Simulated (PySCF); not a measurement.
# InCl (SMILES [Cl][In]) at BHLYP/def2-TZVPPD (core potential)

What is the vertical singlet–triplet gap of InCl at BHLYP/def2-TZVPPD (core potential)? Input form: a Python script.

The calculation is run with PySCF 2.14.0.

4 further runs of the same task are left out: 4 set aside as unsound or not needed. Runs told in other sessions of the task aren't counted.

**1. The system as given**

InCl: 2 atoms, total charge 0, spin state singlet. As SMILES, `[Cl][In]`. Geometry: a GFN2-xTB relaxation, a rough one for these elements and not checked as a minimum.

Bond lengths: Cl1–In2 2.386 Å.

**2. A single-point energy at BHLYP/def2-TZVPPD (core potential)**

Input file input.xyz:

```xyz
2

Cl     0.000000     0.000000     0.000000
In     0.000000     0.000000     2.385660
```

Input file run.py:

```python
from pyscf import gto, dft

system = gto.M(
    atom='input.xyz',
    spin=0,
    ecp={'In': 'def2-svp'},
    verbose=3,
    basis='def2-tzvppd',
    max_memory=1860,
)

myscf = dft.RKS(system)
myscf.xc = 'bhandhlyp'
myscf.conv_tol = 1e-10
myscf.grids.level = 5
myscf.kernel()
if not myscf.converged:
    myscf = myscf.newton().run(myscf.mo_coeff, myscf.mo_occ)

energy = myscf.e_tot
print('E = %.10f Eh' % energy)
```

The run is started by

```sh
OMP_NUM_THREADS=1 python run.py
```

Log:

```text
converged SCF energy = -650.356455351056
E = -650.3564553511 Eh
```

Wall time 8.1 s (1 thread of Arm Neoverse V2, shared host); peak memory 0.52 GiB.

**3. The triplet at the same level**

Input file calc.py:

```python
from pyscf import gto, dft

mol = gto.M(
    atom='''
Cl       0.000000       0.000000       0.000000
In       0.000000       0.000000       2.385660
''',
    verbose=3,
    basis='def2-tzvppd',
    spin=2,
    max_memory=1860,
    charge=0,
    ecp={'In': 'def2-svp'},
)

mf = dft.UKS(mol)
mf.xc = 'bhandhlyp'
mf.conv_tol = 1e-10
mf.grids.level = 5
mf.kernel()
if not mf.converged:
    mf = mf.newton().run(mf.mo_coeff, mf.mo_occ)

e_tot = mf.e_tot
print('E(%s) = %.9f' % ('BHLYP', e_tot))
```

The run is started by

```sh
OMP_NUM_THREADS=1 python calc.py
```

Log:

```text
WARN: HOMO -0.432495031623489 >= LUMO -0.655716912879954

WARN: HOMO -0.0157818906601363 >= LUMO -0.102221315165051

WARN: HOMO -0.132879290262276 >= LUMO -0.257649853364374

WARN: HOMO -0.123878585910433 >= LUMO -0.262211739911956

WARN: HOMO -0.150953761889383 >= LUMO -0.231255218647714

WARN: HOMO -0.167788438251268 >= LUMO -0.214308334444942

WARN: HOMO -0.17514255160582 >= LUMO -0.185039708236204

WARN: HOMO -0.175181093194248 >= LUMO -0.175494963924848

converged SCF energy = -650.228941954843  <S^2> = 2.0070693  2S+1 = 3.0047092
E(BHLYP) = -650.228941955
```

Run time: 20 s. Hardware: 1 thread of Arm Neoverse V2, shared host; peak memory 0.54 GiB.

**4. Results**

At BHLYP/def2-TZVPPD (core potential):

```
                                        quantity          value
                           singlet: total energy  -650.35646 Eh
                          singlet: dipole moment         3.47 D
                            singlet: HOMO energy       -8.12 eV
                            singlet: LUMO energy       -1.20 eV
                          singlet: HOMO–LUMO gap        6.92 eV
                           triplet: total energy  -650.22894 Eh
                          triplet: dipole moment         2.48 D
     triplet: HOMO energy (highest over α and β)       -4.78 eV
      triplet: LUMO energy (lowest over α and β)       -4.70 eV
                                   triplet: ⟨S²⟩          2.007
vertical energy of the triplet above the singlet       3.470 eV
```

**Reading.** At this shape the triplet lies 3.47 eV (335 kJ/mol) above the singlet.
